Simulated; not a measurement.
# TiO2: the cost of one run

Method: DFT, r2SCAN, no spin polarisation, plane waves, PAW.

## 1. Geometry

Symmetry: P4_2/mnm, No. 136, tetragonal system. Conventional cell: a = 4.557 Å, b = 4.557 Å, c = 3.146 Å, α = 90.00°, β = 90.00°, γ = 90.00°. Ti (site symmetry mmm) is surrounded by 6 O at 1.97 to 2.01 Å. Around O (site symmetry m2m) lie 3 Ti at 1.97 to 2.01 Å.

The coordinates stand in the input below.

It starts from an earlier solution of the starting cell (checkpoint.read).

## 2. The relaxation

Input file input.yaml:

```yaml
crystal:
  lattice:
    - [4.556818, 0.0, 0.0]
    - [0.0, 4.556818, 0.0]
    - [0.0, 0.0, 3.14634]
  atoms:
    - { symbol: Ti, position: [0.0, 0.0, 0.0] }
    - { symbol: Ti, position: [0.5, 0.5, 0.5] }
    - { symbol: O, position: [0.3053, 0.3053, 0.0] }
    - { symbol: O, position: [0.1947, 0.8053, 0.5] }
    - { symbol: O, position: [0.6947, 0.6947, 0.0] }
    - { symbol: O, position: [0.8053, 0.1947, 0.5] }
  symmetry: { tolerance: 0.0003 }
kpoints:
  mp_grid: { grid: [6, 6, 8], shift: [0, 0, 0] }
magnetization:
  spin_polarized: false
scf:
  occupations: { method: fermi_dirac }
  lower_state_search: "off"
hamiltonian:
  pseudopotentials: { kind: paw }
  xc: r2scan
basis:
  ecutwfc: 500
  fft_grid_basis: typed
relax:
  max_steps: 60
  cell: { p_target: 0.0 }
  f_tol: 0.03
output:
  forces: true
  stress: true
  eigenvalues: true
  bader: true
  populations: true
  elf: true
  write_potential: true
  volumetric_format: npy
  dos:
    e_range: [-12, 8]
    de: 0.05
    projected: { site_lists: { O: [O], Ti: [Ti] } }
checkpoint:
  read: saved_state
```

The run is started by

```sh
dft run input.yaml --threads 2 --pin off --max-ram 2560MiB --backend cpu --events-out ev --progress --plain --runs-dir out
```

**Question.** How long does this run take on 2 threads of Arm Neoverse N1, shared host, and how much memory does it need?

About 2.2 min, with a peak of 0.53 GiB.
